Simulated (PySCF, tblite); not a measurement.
# C₈H₇F₃O: deprotonation

Aim: compute the deprotonation of C₈H₇F₃O (`OCc1ccc(C(F)(F)F)cc1`).

Computed with tblite 0.8.0 and PySCF 2.14.0 and routines of our own; the level stands in each step. Atoms count from 0.

### 1 The system as given

19 atoms, charge 0, multiplicity 1; geometry from: start built from the parent or by distance geometry.

### 2 Relaxing the molecule with GFN2-xTB

What the job is given:

```
{"job": {"kind": "relax", "xc": "GFN2-xTB", "basis": "xTB"}, "charge": 0, "multiplicity": 1}
O      3.388100     0.804600    -0.447100
C      2.749400    -0.420400    -0.137100
C      1.281800    -0.286700    -0.030400
C      0.649000     0.096600     1.152300
C     -0.736900     0.245600     1.252600
C     -1.541700     0.072600     0.091600
C     -3.029000     0.237500     0.168400
F     -3.412200     1.141900     1.127400
F     -3.648100    -0.942100     0.490700
F     -3.594800     0.651300    -0.985500
C     -0.920400    -0.286900    -1.114500
C      0.463300    -0.456900    -1.175600
H      2.658000     1.478300    -0.522200
H      3.044200    -1.168500    -0.883700
H      3.160600    -0.761100     0.841000
H      1.245300     0.236000     2.089500
H     -1.189400     0.528000     2.194900
H     -1.515500    -0.440900    -2.009500
H      0.928500    -0.710600    -2.117900
```

Command:

```bash
$ OMP_NUM_THREADS=1 python redox_run.py task.json out
```

One launch serves the whole session: the jobs run in the order shown.

The program printed:

```text
step      E/eV     max force
  0   -1059.83544    1.891
  1   -1059.96142    0.601
  2   -1059.98513    0.406
  3   -1060.00071    0.212
  4   -1060.00591    0.183
  5   -1060.00946    0.156
  6   -1060.01213    0.102
  7   -1060.01424    0.107
  8   -1060.01568    0.074
  9   -1060.01672    0.097
 10   -1060.01744    0.071
 11   -1060.01786    0.044
 12   -1060.01806    0.029
 13   -1060.01816    0.023
 14   -1060.01823    0.023
 15   -1060.01831    0.028
 16   -1060.01839    0.027
 17   -1060.01848    0.024
 18   -1060.01859    0.027
 19   -1060.01878    0.041
 20   -1060.01912    0.070
 21   -1060.01977    0.130
 22   -1060.02080    0.206
 23   -1060.02340    0.269
 24   -1060.02828    0.203
 25   -1060.00213    1.524
 26   -1060.03600    0.172
 27   -1060.04042    0.145
 28   -1059.94301    2.607
 29   -1060.04784    0.194
 30   -1060.05225    0.151
 31   -1060.01095    1.790
 32   -1060.05848    0.129
 33   -1060.06180    0.102
 34   -1060.06313    0.656
 35   -1060.06714    0.184
 36   -1060.06850    0.171
 37   -1060.07246    0.133
 38   -1060.07334    0.083
 39   -1060.07452    0.125
 40   -1060.07591    0.141
 41   -1060.07706    0.093
 42   -1060.07762    0.049
 43   -1060.07803    0.048
 44   -1060.07845    0.079
 45   -1060.07904    0.114
 46   -1060.07970    0.099
 47   -1060.08028    0.071
 48   -1060.08080    0.071
 49   -1060.08130    0.060
 50   -1060.08172    0.083
 51   -1060.08204    0.043
 52   -1060.08226    0.037
 53   -1060.08242    0.038
 54   -1060.08255    0.044
 55   -1060.08265    0.037
 56   -1060.08273    0.020
 57   -1060.08279    0.018
 58   -1060.08284    0.018
 59   -1060.08289    0.024
 60   -1060.08294    0.024
 61   -1060.08299    0.018
 62   -1060.08303    0.014
 63   -1060.08308    0.016
 64   -1060.08314    0.018
 65   -1060.08323    0.018
 66   -1060.08332    0.018
 67   -1060.08340    0.017
 68   -1060.08345    0.020
 69   -1060.08350    0.018
 70   -1060.08356    0.016
 71   -1060.08363    0.018
 72   -1060.08369    0.022
 73   -1060.08375    0.019
 74   -1060.08383    0.018
 75   -1060.08394    0.021
 76   -1060.08408    0.022
 77   -1060.08423    0.026
 78   -1060.08438    0.034
 79   -1060.08454    0.033
 80   -1060.08469    0.023
 81   -1060.08481    0.024
 82   -1060.08486    0.019
 83   -1060.08490    0.012
 84   -1060.08493    0.010
 85   -1060.08497    0.010
```

Step by step: (not every step is listed)

```csv
step,energy from step 0 (eV),largest force (eV/Å)
0,0.0000,1.8914
1,-0.1260,0.6007
2,-0.1497,0.4061
3,-0.1653,0.2116
4,-0.1705,0.1830
5,-0.1740,0.1559
6,-0.1767,0.1018
7,-0.1788,0.1072
8,-0.1802,0.0745
15,-0.1829,0.0277
22,-0.1854,0.2059
29,-0.2124,0.1944
36,-0.2331,0.1713
43,-0.2426,0.0483
50,-0.2463,0.0826
57,-0.2473,0.0181
64,-0.2477,0.0176
71,-0.2482,0.0179
78,-0.2489,0.0336
80,-0.2492,0.0233
81,-0.2494,0.0238
82,-0.2494,0.0186
83,-0.2495,0.0124
84,-0.2495,0.0104
85,-0.2495,0.0097
```

Distances of close pairs at the start and the end, largest changes first:

```csv
bond,before (Å),after (Å),change (Å)
C3–H15,1.120,1.080,-0.039
C4–C5,1.423,1.388,-0.035
O0–H12,0.996,0.964,-0.033
C1–C2,1.478,1.510,+0.032
C6–F7,1.373,1.343,-0.030
C2–C11,1.418,1.390,-0.028
C6–F8,1.371,1.349,-0.021
C1–H14,1.114,1.099,-0.015
```

The end geometry stands in the next job.

### 3 Vibrational analysis with GFN2-xTB

What the job is given:

```
{"job": {"kind": "ir", "xc": "GFN2-xTB", "basis": "xTB"}, "charge": 0, "multiplicity": 1}
O      3.312493     0.693355    -0.793792
C      2.716951    -0.403153    -0.135422
C      1.217486    -0.258552    -0.037727
C      0.608239     0.079982     1.163817
C     -0.763530     0.240697     1.237285
C     -1.532550     0.072522     0.094126
C     -3.026259     0.200082     0.180093
F     -3.422330     1.079803     1.113675
F     -3.612950    -0.971731     0.501432
F     -3.586528     0.590633    -0.974591
C     -0.935833    -0.254017    -1.116971
C      0.435154    -0.414059    -1.176446
H      3.112314     1.499254    -0.304955
H      2.971285    -1.274765    -0.743965
H      3.148725    -0.534925     0.866573
H      1.206490     0.212258     2.053315
H     -1.236221     0.500621     2.172046
H     -1.543108    -0.379658    -2.000209
H      0.910563    -0.659846    -2.113208
```

The program printed:

```text
mode    cm-1     km/mol
  1     -33.9      3.41
  2       8.0      0.37
  3      65.0      1.37
  4     148.4      1.00
  5     159.6      3.54
  6     255.2      0.38
  7     290.5     56.14
  8     307.1      2.36
  9     361.3     62.88
 10     367.2      6.31
 11     392.4     48.26
 12     419.2     28.62
 13     487.9     10.24
 14     520.7      1.98
 15     554.6     14.44
 16     594.8     14.97
 17     606.3      0.64
 18     690.5      8.61
 19     723.5      4.90
 20     814.6     29.48
 21     841.0     12.71
 22     874.7      0.06
 23     916.8      0.22
 24     928.1      0.11
 25     948.2     24.44
 26     996.6     59.53
 27    1029.1    290.17
 28    1063.2    149.61
 29    1067.9    173.27
 30    1076.4    118.65
 31    1135.5     12.36
 32    1149.1     12.22
 33    1194.1      1.31
 34    1215.6     55.50
 35    1267.2    137.06
 36    1271.4      2.57
 37    1298.3     17.02
 38    1331.0      4.52
 39    1334.8     52.14
 40    1413.7      4.49
 41    1468.5      0.44
 42    1486.0      2.03
 43    1587.8      0.67
 44    1601.3      9.06
 45    2885.8     56.23
 46    2976.4     15.97
 47    3084.3     14.52
 48    3097.7      3.11
 49    3102.0     12.26
 50    3107.5     11.48
 51    3547.6      7.79
ZPE 347.504  H(298)-E 379.262  G(298)-E 249.633 kJ/mol  S 434.78 J/(mol K)
```

The strongest bands and the atoms that carry them (share of the mass-weighted mode):

```csv
cm⁻¹,km/mol,atoms
361,62.9,"H12 31 %, F7 14 %, F8 13 %, F9 12 %"
997,59.5,"C11 24 %, C3 21 %"
1029,290.2,"C6 71 %, F8 17 %"
1063,149.6,"C1 36 %, O0 33 %, C6 13 %"
1068,173.3,"C6 59 %, F7 12 %"
1076,118.7,C6 30 %
1267,137.1,"C5 29 %, C6 28 %, C2 11 %"
2886,56.2,H14 93 %
```

### 4 Relaxing the molecule at PBE0-D3(BJ)/ma-def2-SVP

Settings changed since step 3:

```diff
@@ -1,2 +1,2 @@
-{"job": {"kind": "ir", "xc": "GFN2-xTB", "basis": "xTB"}, "charge": 0, "multiplicity": 1}
+{"job": {"xc": "PBE0", "basis": "ma-def2-SVP", "d3": "d3bj", "grid": 1, "kind": "geom"}, "charge": 0, "multiplicity": 1}
 O      3.312493     0.693355    -0.793792
```

The program printed:

```text
step   0  E = -682.63826290  max force = 0.012734
step   1  E = -682.63967954  max force = 0.004801
step   2  E = -682.63973999  max force = 0.001411
step   3  E = -682.63976600  max force = 0.000529
step   4  E = -682.63977904  max force = 0.001049
step   5  E = -682.63981433  max force = 0.001282
step   6  E = -682.63988998  max force = 0.002798
step   7  E = -682.64003880  max force = 0.002057
step   8  E = -682.64040102  max force = 0.001887
step   9  E = -682.64038151  max force = 0.000679
step  10  E = -682.64040912  max force = 0.000736
step  11  E = -682.64048170  max force = 0.000651
step  12  E = -682.64052062  max force = 0.001156
step  13  E = -682.64052964  max force = 0.000943
step  14  E = -682.64055192  max force = 0.000462
step  15  E = -682.64056653  max force = 0.000501
step  16  E = -682.64057792  max force = 0.000854
step  17  E = -682.64058966  max force = 0.000607
step  18  E = -682.64059758  max force = 0.000151
optimisation converged
```

Run time: 9.9 min. Hardware: 1 thread of Intel Xeon Platinum 8488C, shared host; peak memory 1.6 GiB.

Step by step:

```csv
step,energy from step 0 (eV),largest force component (eV/Å)
0,0.0000,0.6548
1,-0.0385,0.2469
2,-0.0402,0.0726
3,-0.0409,0.0272
4,-0.0413,0.0539
5,-0.0422,0.0659
6,-0.0443,0.1439
7,-0.0483,0.1058
8,-0.0582,0.0970
9,-0.0577,0.0349
10,-0.0584,0.0378
11,-0.0604,0.0335
12,-0.0614,0.0594
13,-0.0617,0.0485
14,-0.0623,0.0238
15,-0.0627,0.0258
16,-0.0630,0.0439
17,-0.0633,0.0312
18,-0.0635,0.0078
```

Close pairs (by a distance rule), those that changed most:

```csv
bond,before (Å),after (Å),change (Å)
C3–H15,1.080,1.094,+0.014
C11–H18,1.079,1.092,+0.013
C4–H16,1.079,1.092,+0.013
C10–H17,1.079,1.091,+0.012
C10–C11,1.382,1.393,+0.011
C2–C3,1.389,1.400,+0.011
C1–H13,1.093,1.103,+0.010
C4–C5,1.388,1.397,+0.009
```

The end geometry stands in the next job.

```csv
at the end point,value
point group (found at 0.08 Å tolerance),C1
"rotational constants (GHz, main isotopes)","2.563, 0.447, 0.412"
dipole moment (D),2.50
```

### 5 Single point (C₈H₇F₃O): wB97X-D3(BJ)/ma-def2-SVP

Geometry: PBE0-D3(BJ)/ma-def2-SVP.

What the job is given:

```
{"job": {"kind": "sp", "xc": "wB97X", "basis": "ma-def2-SVP", "d3": "d3bj", "grid": 2}, "charge": 0, "multiplicity": 1}
O      3.401323     0.111941    -0.944563
C      2.714795    -0.422742     0.154721
C      1.219921    -0.220120     0.101341
C      0.477124    -0.089288     1.280441
C     -0.902978     0.071456     1.237275
C     -1.558351     0.111803     0.004248
C     -3.050750     0.286633    -0.017334
F     -3.428135     1.400949     0.630086
F     -3.675606    -0.735721     0.587892
F     -3.535686     0.365314    -1.260122
C     -0.830376    -0.014583    -1.177686
C      0.551700    -0.181074    -1.125627
H      3.256263     1.063582    -0.971195
H      2.936042    -1.503362     0.150694
H      3.103244    -0.027777     1.112622
H      0.987332    -0.108424     2.247542
H     -1.472756     0.176187     2.163302
H     -1.345398     0.016164    -2.139050
H      1.126487    -0.281965    -2.049025
```

The program printed:

```text
coarse grid: 17376 points
cycle   1  E = -683.2046482565  dE =  2.599e+00  |g| = 1.055e+00  |ddm| = 1.132e+01
cycle   2  E = -683.2313159460  dE = -2.667e-02  |g| = 1.092e+00  |ddm| = 4.588e+00
cycle   3  E = -683.4250217074  dE = -1.937e-01  |g| = 7.243e-02  |ddm| = 2.475e+00
cycle   4  E = -683.4260742210  dE = -1.053e-03  |g| = 3.028e-02  |ddm| = 2.983e-01
cycle   5  E = -683.4262818602  dE = -2.076e-04  |g| = 8.517e-03  |ddm| = 1.078e-01
cycle   6  E = -683.4263001353  dE = -1.828e-05  |g| = 2.722e-03  |ddm| = 2.885e-02
cycle   7  E = -683.4263022117  dE = -2.076e-06  |g| = 6.906e-04  |ddm| = 1.013e-02
final grid: 173288 points
cycle   8  E = -683.5290499808  dE = -3.954e-05  |g| = 6.553e-03  |ddm| = 1.797e-01
cycle   9  E = -683.5290503712  dE = -3.904e-07  |g| = 6.599e-03  |ddm| = 2.822e-02
cycle  10  E = -683.5290574966  dE = -7.125e-06  |g| = 4.219e-04  |ddm| = 1.168e-02
cycle  11  E = -683.5290575346  dE = -3.799e-08  |g| = 1.909e-04  |ddm| = 1.787e-03
cycle  12  E = -683.5290575442  dE = -9.616e-09  |g| = 5.567e-05  |ddm| = 8.241e-04
converged SCF energy = -683.5290575442
```

It took 27 s on 1 thread of Intel Xeon Platinum 8488C, shared host; peak memory 1.2 GiB.

### 6 Relaxing the molecule with GFN2-xTB

This step treats C8H6F3O−, `O[CH-]c1ccc(C(F)(F)F)cc1`.

What the job is given:

```
{"job": {"kind": "relax", "xc": "GFN2-xTB", "basis": "xTB"}, "charge": -1, "multiplicity": 1}
O      3.417600     0.105800    -0.949800
C      2.704100    -0.414100     0.131700
C      1.237400    -0.227700     0.104500
C      0.474600    -0.074700     1.259800
C     -0.906200     0.067600     1.248600
C     -1.569300     0.110100    -0.004500
C     -3.050300     0.292500    -0.028300
F     -3.416700     1.410000     0.635100
F     -3.666600    -0.742600     0.586700
F     -3.545000     0.362600    -1.254800
C     -0.837300    -0.018600    -1.184600
C      0.543200    -0.187800    -1.125800
H      3.245100     1.065900    -0.954600
H      3.110700    -0.029700     1.103700
H      0.979900    -0.091500     2.248100
H     -1.479100     0.178100     2.184300
H     -1.344200     0.022300    -2.136000
H      1.123000    -0.293400    -2.052500
```

The program printed:

```text
step      E/eV     max force
  0   -1050.83633    3.530
  1   -1051.13724    1.507
  2   -1051.21451    1.150
  3   -1051.30037    0.667
  4   -1051.33681    0.496
  5   -1051.36514    0.524
  6   -1051.39146    0.503
  7   -1051.41607    0.411
  8   -1051.43225    0.299
  9   -1051.44511    0.255
 10   -1051.45549    0.217
 11   -1051.46491    0.238
 12   -1051.47271    0.232
 13   -1051.47954    0.182
 14   -1051.48505    0.210
 15   -1051.49020    0.179
 16   -1051.49465    0.180
 17   -1051.49907    0.185
 18   -1051.50371    0.165
 19   -1051.51028    0.222
 20   -1051.51667    0.208
 21   -1051.52279    0.193
 22   -1051.52728    0.186
 23   -1051.53183    0.227
 24   -1051.53652    0.277
 25   -1051.54320    0.199
 26   -1051.55058    0.205
 27   -1051.55581    0.180
 28   -1051.56123    0.577
 29   -1051.57030    0.290
 30   -1051.57799    0.277
 31   -1051.58635    0.302
 32   -1051.58955    0.314
 33   -1051.60306    0.156
 34   -1051.59721    0.922
 35   -1051.60773    0.108
 36   -1051.60909    0.100
 37   -1051.61138    0.165
 38   -1051.61236    0.135
 39   -1051.61426    0.074
 40   -1051.61524    0.082
 41   -1051.61642    0.083
 42   -1051.61740    0.082
 43   -1051.61820    0.069
 44   -1051.61865    0.070
 45   -1051.61899    0.045
 46   -1051.61927    0.082
 47   -1051.61962    0.043
 48   -1051.62000    0.048
 49   -1051.62021    0.049
 50   -1051.62040    0.047
 51   -1051.62063    0.042
 52   -1051.62089    0.038
 53   -1051.62113    0.040
 54   -1051.62134    0.028
 55   -1051.62151    0.038
 56   -1051.62170    0.043
 57   -1051.62193    0.044
 58   -1051.62222    0.051
 59   -1051.62252    0.048
 60   -1051.62281    0.045
 61   -1051.62307    0.034
 62   -1051.62326    0.031
 63   -1051.62341    0.037
 64   -1051.62355    0.025
 65   -1051.62369    0.032
 66   -1051.62386    0.032
 67   -1051.62402    0.032
 68   -1051.62418    0.035
 69   -1051.62434    0.029
 70   -1051.62449    0.024
 71   -1051.62462    0.024
 72   -1051.62474    0.024
 73   -1051.62486    0.023
 74   -1051.62500    0.024
 75   -1051.62514    0.022
 76   -1051.62525    0.022
 77   -1051.62532    0.020
 78   -1051.62536    0.018
 79   -1051.62541    0.016
 80   -1051.62546    0.016
 81   -1051.62551    0.014
 82   -1051.62557    0.014
 83   -1051.62562    0.015
 84   -1051.62565    0.014
 85   -1051.62569    0.015
 86   -1051.62572    0.014
 87   -1051.62575    0.010
 88   -1051.62577    0.009
```

Along the way: (not every step is listed)

```csv
step,energy from step 0 (eV),largest force (eV/Å)
0,0.0000,3.5305
1,-0.3009,1.5073
2,-0.3782,1.1496
3,-0.4640,0.6666
4,-0.5005,0.4965
5,-0.5288,0.5236
6,-0.5551,0.5030
7,-0.5797,0.4112
8,-0.5959,0.2993
15,-0.6539,0.1786
22,-0.6909,0.1862
29,-0.7340,0.2895
36,-0.7728,0.0999
43,-0.7819,0.0686
50,-0.7841,0.0472
57,-0.7856,0.0439
64,-0.7872,0.0253
71,-0.7883,0.0239
78,-0.7890,0.0175
83,-0.7893,0.0153
84,-0.7893,0.0144
85,-0.7894,0.0147
86,-0.7894,0.0141
87,-0.7894,0.0102
88,-0.7894,0.0086
```

Close pairs (by a distance rule), those that changed most:

```csv
bond,before (Å),after (Å),change (Å)
C1–C2,1.479,1.352,-0.126
C2–C3,1.393,1.447,+0.054
C1–H13,1.122,1.078,-0.044
C5–C6,1.492,1.452,-0.041
C6–F7,1.350,1.389,+0.039
C3–C4,1.388,1.353,-0.035
C10–C11,1.392,1.357,-0.035
C2–C11,1.413,1.448,+0.035
```

The end geometry stands in the next job.

### 7 Harmonic vibrations with GFN2-xTB

What the job is given:

```
{"job": {"kind": "ir", "xc": "GFN2-xTB", "basis": "xTB"}, "charge": -1, "multiplicity": 1}
O      3.568772    -0.001680    -0.787748
C      2.642771    -0.032850     0.280330
C      1.297093     0.022059     0.158947
C      0.451234    -0.020346     1.332407
C     -0.898290     0.028766     1.253954
C     -1.561924     0.123623     0.005381
C     -3.011318     0.189313    -0.037270
F     -3.572236     1.293931     0.591355
F     -3.664952    -0.845692     0.602707
F     -3.553376     0.212377    -1.274826
C     -0.769581     0.174008    -1.160219
C      0.584812     0.125382    -1.097404
H      3.035365     0.055350    -1.585712
H      3.150580    -0.107402     1.227975
H      0.939780    -0.095258     2.296468
H     -1.502881    -0.003819     2.153449
H     -1.262981     0.251908    -2.122403
H      1.147767     0.165300    -2.025836
```

The program printed:

```text
mode    cm-1     km/mol
  1     -18.0      0.19
  2      57.2      0.23
  3     134.5      1.54
  4     140.0      4.75
  5     213.0     34.80
  6     222.2      3.85
  7     291.3      0.40
  8     301.0     94.16
  9     345.5      3.88
 10     367.0     17.30
 11     379.3      0.48
 12     408.8      1.57
 13     473.7     32.46
 14     495.0      1.61
 15     515.2      2.85
 16     571.1     53.62
 17     597.0     17.35
 18     599.3      2.65
 19     628.8     19.41
 20     681.2     80.28
 21     737.6     34.28
 22     795.8     30.79
 23     811.1    275.59
 24     819.4     89.85
 25     885.1      7.81
 26     894.0     24.12
 27     899.5    556.70
 28     967.6     91.29
 29    1050.6    408.97
 30    1054.1    233.11
 31    1119.9      5.09
 32    1168.1      4.88
 33    1215.4    221.79
 34    1248.9     16.25
 35    1275.9    398.72
 36    1303.7     44.72
 37    1342.7     54.63
 38    1425.2     51.78
 39    1449.6     26.04
 40    1548.8     78.39
 41    1605.8    226.70
 42    1688.8    118.28
 43    2978.9    117.03
 44    3015.7     45.32
 45    3027.8    232.56
 46    3035.1     67.50
 47    3085.4     98.72
 48    3573.5      2.27
ZPE 307.817  H(298)-E 340.005  G(298)-E 211.421 kJ/mol  S 431.27 J/(mol K)
```

The strongest bands and the atoms that carry them (share of the mass-weighted mode):

```csv
cm⁻¹,km/mol,atoms
811,275.6,C6 52 %
900,556.7,"C6 55 %, C11 13 %"
1051,409.0,"O0 36 %, C1 26 %, H13 13 %, C2 11 %"
1054,233.1,"C6 43 %, F9 15 %"
1215,221.8,"H16 35 %, H15 17 %, H17 17 %"
1276,398.7,"C5 29 %, H17 28 %, C6 17 %"
1606,226.7,"C1 23 %, C4 21 %, C2 15 %, C10 14 %"
3028,232.6,H16 80 %
```

### 8 Geometry optimisation at PBE0-D3(BJ)/ma-def2-SVP

This step treats C8H6F3O−, `O[CH-]c1ccc(C(F)(F)F)cc1`.

Settings changed since step 7:

```diff
@@ -1,2 +1,2 @@
-{"job": {"kind": "ir", "xc": "GFN2-xTB", "basis": "xTB"}, "charge": -1, "multiplicity": 1}
+{"job": {"xc": "PBE0", "basis": "ma-def2-SVP", "d3": "d3bj", "grid": 1, "kind": "geom"}, "charge": -1, "multiplicity": 1}
 O      3.568772    -0.001680    -0.787748
```

The program printed:

```text
step   0  E = -682.04714782  max force = 0.022320
step   1  E = -682.04950264  max force = 0.004772
step   2  E = -682.04905176  max force = 0.005551
step   3  E = -682.04958252  max force = 0.003700
step   4  E = -682.04968434  max force = 0.001577
step   5  E = -682.04968438  max force = 0.002302
step   6  E = -682.04971578  max force = 0.000452
step   7  E = -682.04974009  max force = 0.000818
step   8  E = -682.04978272  max force = 0.001387
step   9  E = -682.04980068  max force = 0.000749
step  10  E = -682.04982502  max force = 0.000960
step  11  E = -682.04988785  max force = 0.002733
step  12  E = -682.04992372  max force = 0.003596
step  13  E = -682.04997621  max force = 0.002118
step  14  E = -682.04999489  max force = 0.001335
step  15  E = -682.05001715  max force = 0.000464
step  16  E = -682.05001627  max force = 0.000367
optimisation converged
```

Wall time 8.3 min (1 thread of Intel Xeon Platinum 8488C, shared host); peak memory 1.2 GiB.

Along the way: (the energy doesn't fall at every step)

```csv
step,energy from step 0 (eV),largest force component (eV/Å)
0,0.0000,1.1477
1,-0.0641,0.2454
2,-0.0518,0.2854
3,-0.0663,0.1903
4,-0.0690,0.0811
5,-0.0690,0.1184
6,-0.0699,0.0232
7,-0.0705,0.0421
8,-0.0717,0.0713
9,-0.0722,0.0385
10,-0.0729,0.0494
11,-0.0746,0.1405
12,-0.0755,0.1849
13,-0.0770,0.1089
14,-0.0775,0.0686
15,-0.0781,0.0239
16,-0.0781,0.0189
```

Close pairs (by a distance rule), those that changed most:

```csv
bond,before (Å),after (Å),change (Å)
O0–C1,1.414,1.392,-0.022
C10–C11,1.357,1.377,+0.020
C1–C2,1.352,1.367,+0.015
C1–H13,1.078,1.092,+0.014
C3–C4,1.353,1.367,+0.014
C3–H14,1.083,1.095,+0.012
C4–H15,1.084,1.095,+0.011
C6–F7,1.389,1.379,-0.011
```

The final coordinates are the input of the step that follows.

```csv
at the end point,value
point group (found at 0.08 Å tolerance),C1
"rotational constants (GHz, main isotopes)","2.600, 0.445, 0.407"
```

[end of part 1 of 3]
